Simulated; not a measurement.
# Ta3W2: further runs on a relaxed guess, part 3 of 3

This session takes a relaxed cell of Ta3W2 and sets out to compute bands, density of states and charges, tighten the relaxation and test it by its phonons.

DFT PBE, scalar-relativistic, plane waves, PAW. Earlier steps stand in the parts before.

### Step 4. Changed: hubbard.sites [{species: Ta, l: d, u_eff: 4.0}], hubbard.double_counting fll, eigensolver.kind davidson, accuracy medium

input.yaml

```yaml
crystal:
  lattice:
    - [-1.6281735013, 1.6281735013, 8.163147706]
    - [1.6281735013, -1.6281735013, 8.163147706]
    - [1.6281735013, 1.6281735013, -8.163147706]
  atoms:
    - { symbol: Ta, position: [0.8035548147, 0.8035548147, 0.0] }
    - { symbol: Ta, position: [0.0, 0.0, 0.0] }
    - { symbol: Ta, position: [0.1964451853, 0.1964451853, 0.0] }
    - { symbol: W, position: [0.4001696049, 0.4001696049, 0.0] }
    - { symbol: W, position: [0.5998303951, 0.5998303951, 0.0] }
basis:
  ecutwfc: 420
kpoints:
  mp_grid: { grid: [16, 16, 16] }
hamiltonian:
  xc: pbe
  hubbard: { sites: [{ species: Ta, l: d, u_eff: 4.0 }], double_counting: fll }
scf:
  occupations: { method: fermi_dirac, width: 0.15 }
  eigensolver: { kind: davidson }
output:
  forces: true
  eigenvalues: true
  stress: true
accuracy: medium
```

Launch:

```console
$ dft run input.yaml --threads 4 --pin off --max-ram 8192MiB --backend cpu --events-out ev --progress --plain --runs-dir out
```

The log of the run (excerpt; [...] marks lines left out):

```text
Warning: RAYON_NUM_THREADS=4 ignored (pool sized by the plan → 4); use --threads N
[...]
Ta: projections on atomic orbitals take those of the free atom [Kr 4d10 4f14] 5s2 5p6 5d3 6s2, of charge +0.00 (hamiltonian.pseudopotentials.projection_atoms); the dataset's partial waves leave at most 6.0e-5 of an orbital's norm unspanned inside its sphere
[...]
  atom   2  Ta    -0.00000000     0.00000000     0.00000000
  atom   3  Ta     0.00000000     0.00000000     0.01638165
  atom   4  W     -0.00000000    -0.00000000     0.05103479
  atom   5  W     -0.00000000     0.00000000    -0.05103479
[...]
--- Stress (GPa, compression-positive) ---
        2.338374       0.000000       0.000000
        0.000000       2.338374      -0.000000
        0.000000      -0.000000       2.712569
  P = ⅓ Tr σ = 2.4631 GPa (24.631 kbar)
--- Band table (eV; the first three rows and the last of 349) ---
[...]
Occupation matrices written to <dir>
```

Wall time 35 s (4 threads of Intel Xeon at 2.70GHz, shared host); peak memory 2 GiB.

```
    run     ending                                                   energy change  pressure (GPa)  gap (eV)  force (eV/Å)  cycles  time
 step 3  converged                                                               0             0.0      0.00          0.00      40  93 s
variant  converged  +2.87 eV/atom (Hubbard term changed: no physical gain or loss)             2.5      0.00          0.05      10  35 s
```

Changing the Hubbard U, double counting of the Hubbard term and solver moves the energy by +2.87 eV/atom, and the pressure goes from 0.0 to 2.5 GPa and the largest force goes from 0.00 to 0.05 eV/Å. The U term adds an energy of its own, so the shift says nothing about which run is better.

### Step 5. Linear response at Γ

input.yaml

```yaml
crystal:
  lattice:
    - [-1.6281735013, 1.6281735013, 8.163147706]
    - [1.6281735013, -1.6281735013, 8.163147706]
    - [1.6281735013, 1.6281735013, -8.163147706]
  atoms:
    - { symbol: Ta, position: [0.8035548147, 0.8035548147, 0.0] }
    - { symbol: Ta, position: [0.0, 0.0, 0.0] }
    - { symbol: Ta, position: [0.1964451853, 0.1964451853, 0.0] }
    - { symbol: W, position: [0.4001696049, 0.4001696049, 0.0] }
    - { symbol: W, position: [0.5998303951, 0.5998303951, 0.0] }
basis:
  ecutwfc: 420
kpoints:
  mp_grid: { grid: [16, 16, 16] }
hamiltonian:
  xc: pbe
scf:
  occupations: { method: fermi_dirac, width: 0.15 }
output:
  eigenvalues: true
phonons:
  method: dfpt
  eigenvectors: true
```

Launch:

```console
$ dft run input.yaml --threads 4 --pin off --max-ram 8192MiB --backend cpu --events-out ev --progress --plain --runs-dir out
```

The log of the run:

```text
Warning: RAYON_NUM_THREADS=4 ignored (pool sized by the plan → 4); use --threads N
band count auto-derived: 42 (N_el = 67.0; filled up to band 34; 41 by the electrons, moments and atoms)
zone centre: on kpoints.mp_grid the ground state, and the responses unless they are solved on pairs of k-points, stand on 621 of the mesh's 4096 k-points, reduced under 4 symmetry operations, with k and −k counted as one. Each operation leaves every solved displacement unchanged or reverses it
Engine: dft, x86_64-unknown-linux-gnu
Pseudopotentials: kind: paw
Pseudopotential: Ta, paw, valence charge 13, recommended cutoff 420 eV (normal), Ta.paw
Pseudopotential: W, paw, valence charge 14, recommended cutoff 420 eV (normal), W.paw
Functional definition: PBE
  parameter kappa = 0.804
  parameter beta = 0.06672455060314922
  exchange = pbe_x(kappa = kappa, mu = beta*pi^2/3)
  correlation = pbe_c(beta = beta)
Crystal: 5 atoms, lattice volume = 86.560 Å³
Basis set: ecut = 420 eV, 1687 PW (Γ), exchange–correlation on 120×120×120 points (8 copies of the dense FFT grid, shifted against one another)
Bands: 42, of which v1, the nominal top of the filled ones, is band 34 counted from 1 (33 counted from 0)
Symmetry: 16 space group operations
k-points: 621 of 4096 (irreducible under 4 space group operations, time reversal used)
Non-local potential: Ta, projectors of the file, l = 0: 3, l = 1: 2, l = 2: 2, l = 3: 1
Non-local potential: W, projectors of the file, l = 0: 3, l = 1: 2, l = 2: 2, l = 3: 1
PAW form: soft (Blöchl's): semilocal exchange-correlation on the pseudo side does not see the compensation charge
PAW one-centre angular grid: Ta, 590 points (default); XC on 64 Gauss nodes
PAW one-centre angular grid: W, 590 points (default); XC on 64 Gauss nodes
Initial density: superposition of atomic densities (neutral atoms: chi_scale 0, normalization atom), corrected by the library's trained network
Initial wavefunctions: pseudopotential atomic-orbital guess
Functional: x = pbe(κ = 0.804, μ = 0.2195149727645171), c = pbe(β = 0.06672455060314922)
SCF iter   1: F=—  HF=-50566.986072 eV  |F-HF|=—  |Δ(HF+E_count)|=         —  Δρ=4.98e-3  dr2=1.21e-1  ethr=1.77e-3  ⟨swp⟩=4.4  Hψ=95751  notcnv=0
preconditioner: auto → Kerker (q_TF=auto, 2.614 Å⁻¹)  [metal: Δε(μ)=0.004 eV  Ē_g=4.932 eV  σ=0.150 eV  W_gap=0.01  n_scr=22 (ndim 8)  ℏωp=20.7 eV  f_vac=0.000  D(μ)=4.24/eV (n_scr^D=42)]
SCF iter   2: F=—  HF=-50566.978983 eV  |F-HF|=—  |Δ(HF+E_count)|=   7.09e-3  Δρ=2.88e-3  dr2=3.89e-2  ethr=1.81e-4  ⟨swp⟩=1.0  Hψ=31050  notcnv=0
SCF iter   3: F=—  HF=-50566.975639 eV  |F-HF|=—  |Δ(HF+E_count)|=   3.34e-3  Δρ=3.45e-4  dr2=8.75e-5  ethr=5.80e-5  ⟨swp⟩=1.6  Hψ=26725  notcnv=0
SCF iter   4: F=—  HF=-50566.975603 eV  |F-HF|=—  |Δ(HF+E_count)|=   3.62e-5  Δρ=6.80e-5  dr2=5.36e-6  ethr=1.31e-7  ⟨swp⟩=2.3  Hψ=40297  notcnv=0
SCF iter   5: F=—  HF=-50566.975584 eV  |F-HF|=—  |Δ(HF+E_count)|=   1.84e-5  Δρ=1.12e-5  dr2=2.16e-7  ethr=8.01e-9  ⟨swp⟩=2.0  Hψ=38459  notcnv=0
SCF iter   6: F=—  HF=-50566.975584 eV  |F-HF|=—  |Δ(HF+E_count)|=   1.74e-8  Δρ=2.38e-6  dr2=3.70e-9  ethr=3.23e-10  ⟨swp⟩=2.3  Hψ=35563  notcnv=0
SCF iter   7: F=—  HF=-50566.975584 eV  |F-HF|=—  |Δ(HF+E_count)|=  8.00e-11  Δρ=3.52e-7  dr2=9.58e-11  ethr=5.52e-12  ⟨swp⟩=2.3  Hψ=38616  notcnv=0
SCF iter   8: F=-50566.975584 eV  HF=-50566.975584 eV  |F-HF|=0.00e0  |Δ(HF+E_count)|=  1.46e-11  Δρ=3.79e-8  dr2=1.37e-12  ethr=1.00e-12  ⟨swp⟩=6.9  Hψ=120297  notcnv=0
the search or the solves at the SCF's close seem to have found levels that the self-consistency loop had missed (the run counts 3). By its estimate they hold under 1e-12 electrons; where the run keeps them, the occupations were computed again with them
SCF 1 converged in 8 iterations: F = -50566.975584 eV  dr2 = 1.37e-12
DFPT response loops at Γ: preconditioner auto → Kerker (q_TF=auto, 2.614 Å⁻¹) (partly filled bands, converged f_vac=0.000); β = 1.00, the filter's whole step (`scf.mixing.beta` (0.50) is not read by the response loops under this deck's `scf.mixing.preconditioner`; to damp them name `kerker` or `kerker_dos`, under which they read `scf.mixing.beta`, and type it under 1.00, their step now; both keys bind the ground state too); Broyden in place of MSR1
the response loops of the zone centre start from zero, take more passes and end by a threshold: the memory limit or budget leaves too little room for the subspace of the ground state's own states beside the solves, or none could be made (phonons.method)
SCF converged after 8 iterations
Free energy (F): -50566.975584 eV
Harris-Foulkes:  -50566.975584 eV  (|F-HF|=0.00e0)
Internal energy: -50566.655994 eV  (E = F + TS)
E sigma→0 (E₀):  -50566.815789 eV
Entropy (-TS):   -0.319590 eV (-63.918 meV/atom)
Fermi energy:    19.637145 eV
--- Per-component energies (eV) ---
  E_band       = -496.208295
  E_kinetic    = 1996.433565
  E_local      = -2921.377433  (includes V_loc(G=0)·N_el)
  E_nonlocal   = 46.740374
  E_hartree    = 1030.279899
  E_xc         = -1188.746055
  E_vxc        = -1089.108689  (∫ρ·V_xc dr)
  E_paw        = -42315.276419  (= ΣΔE_a)
  E_vpaw       = -589.456201  (= ΣTr[D̂ρ^β])
  E_aug_tail   = 0.000306  (compensation charges beyond the density's cutoff)
  E_ewald      = -7214.710231
  E_smearing   = -0.319590  (= −TS)
  E_closure    = -0.000000  (closes the sum)
  Σ components = -50566.975584   (vs F -50566.975584, Δ=0.00e0)
--- Band table (eV; the first three rows and the last of 621) ---
  k-point 0: bands = ["-53.4868", "-53.4832", "-47.4888", "-47.4363", "-47.3481", "-17.8219", "-17.7611", "-17.7143", "-17.7143", "-17.6921", "-17.6921", "-14.1818", "-14.0781", "-13.9923", "-13.9923", "-13.9106", "-13.9106", "-13.7017", "-13.6453", "-13.6453", "11.3871", "14.3503", "14.5786", "15.7150", "15.9162", "15.9599", "16.0878", "19.4522", "19.5157", "19.7497", "19.7497", "19.7677", "19.7677", "19.7798", "20.3436", "20.3436", "20.9271", "22.1816", "23.1791", "23.1950", "23.4715", "23.4715"]
  k-point 1: bands = ["-53.4862", "-53.4827", "-47.4882", "-47.4340", "-47.3491", "-17.8244", "-17.7604", "-17.7213", "-17.7170", "-17.6994", "-17.6984", "-14.1815", "-14.0900", "-14.0033", "-13.9811", "-13.9189", "-13.9183", "-13.6945", "-13.6614", "-13.6501", "11.5650", "14.4267", "14.6451", "15.8252", "16.0220", "16.0667", "16.1956", "18.9752", "19.0712", "19.4972", "19.5915", "19.7101", "19.7920", "20.0228", "20.4290", "20.7573", "21.7563", "22.3508", "22.4173", "22.6546", "23.0226", "23.1967"]
  k-point 2: bands = ["-53.4847", "-53.4814", "-47.4863", "-47.4273", "-47.3520", "-17.8294", "-17.7575", "-17.7409", "-17.7266", "-17.7199", "-17.7164", "-14.1821", "-14.1038", "-14.0345", "-13.9677", "-13.9460", "-13.9401", "-13.7011", "-13.6774", "-13.6637", "12.0750", "14.6651", "14.8558", "16.1500", "16.3219", "16.3800", "16.5021", "18.4643", "18.5890", "18.9737", "19.0801", "19.4365", "19.5963", "20.2033", "20.8244", "21.0618", "21.2840", "21.4992", "22.6546", "23.0526", "23.2137", "23.6066"]
  k-point 620: bands = ["-53.4867", "-53.4832", "-47.4887", "-47.4365", "-47.3481", "-17.8284", "-17.7548", "-17.7156", "-17.7156", "-17.6908", "-17.6908", "-14.2441", "-13.9945", "-13.9945", "-13.9658", "-13.9079", "-13.9079", "-13.7521", "-13.6457", "-13.6457", "12.1837", "12.3528", "15.3571", "15.3833", "16.3650", "16.4063", "16.9176", "17.6587", "19.6568", "19.6568", "19.7702", "19.7702", "20.0239", "20.3590", "21.0994", "21.0994", "21.4508", "21.4508", "21.8608", "21.9438", "23.3379", "23.4646"]
--- Phonons (Γ-DFPT): 6 representative perturbations + reference, on 621 of 4096 k-points (Σ response iterations 41) ---
  k mesh reduced under 4 symmetry operations, with k and −k counted as one. Each operation leaves every solved displacement unchanged or reverses it
  ASR residual: 4.975e-4 → 0.000e0 eV/Å²; symmetrization residual: 1.433e-4 eV/Å²
  ASR residual per site (eV/Å²): 4.26e-4 4.94e-4 4.26e-4 4.98e-4 4.98e-4
  Γ frequencies (cm⁻¹): 0.00 0.00 0.00 80.89 80.89 93.71 93.71 147.35 165.50 170.76 170.76 174.13 174.13 174.74 176.47
  non-analytic LO–TO correction: not included (Born effective charges unavailable; polar crystals: no LO–TO splitting at Γ)
```

It took 28 min on 4 threads of Intel Xeon at 2.70GHz, shared host; peak memory 5.5 GiB.

Optical levels at the zone centre, without the three acoustic modes (i: imaginary):

```
cm⁻¹   THz  modes
  81  2.43      2
  94  2.81      2
 147  4.42      1
 166  4.96      1
 171  5.12      2
 174  5.22      2
 175  5.24      1
 176  5.29      1
```

Displacements in the lowest optical mode (81 cm⁻¹), eigenvector over the root of the mass, scaled so that the longest move is 1. It is one member of a degenerate level, so its direction within the level is arbitrary.

```
atom      x      y     z
 Ta1  -0.78  -0.17  0.00
 Ta2   0.98   0.21  0.00
 Ta3  -0.78  -0.17  0.00
  W4   0.28   0.06  0.00
  W5   0.28   0.06  0.00
```

Displacements in the highest mode (176 cm⁻¹), eigenvector over the root of the mass, scaled so that the longest move is 1.

```
atom     x     y      z
 Ta1  0.00  0.00  -1.00
 Ta2  0.00  0.00   0.00
 Ta3  0.00  0.00   1.00
  W4  0.00  0.00   0.81
  W5  0.00  0.00  -0.81
```

### Step 6. Summary of results

What follows sums up all 3 parts.

```
                 quantity                         value
                      gap                  none (metal)
states at the Fermi level          4.57 per eV per cell
            Bader charges  Ta +0.35 to +0.63, W -0.66 e
       optical modes at Γ                81 to 176 cm⁻¹
```

What this shows: There is no gap at this level. Of the projected weight within 0.25 eV of the Fermi level, the largest part is Ta 5d (49 %) and W 5d (42 %). Bader charges reach 0.7 e, so charge transfer in this metal is moderate. No zone-centre mode is imaginary. That tests stability at Γ alone. Spin-orbit coupling is left out, which matters for the bands of Ta, W. For a metal these values are sensitive to the k mesh.
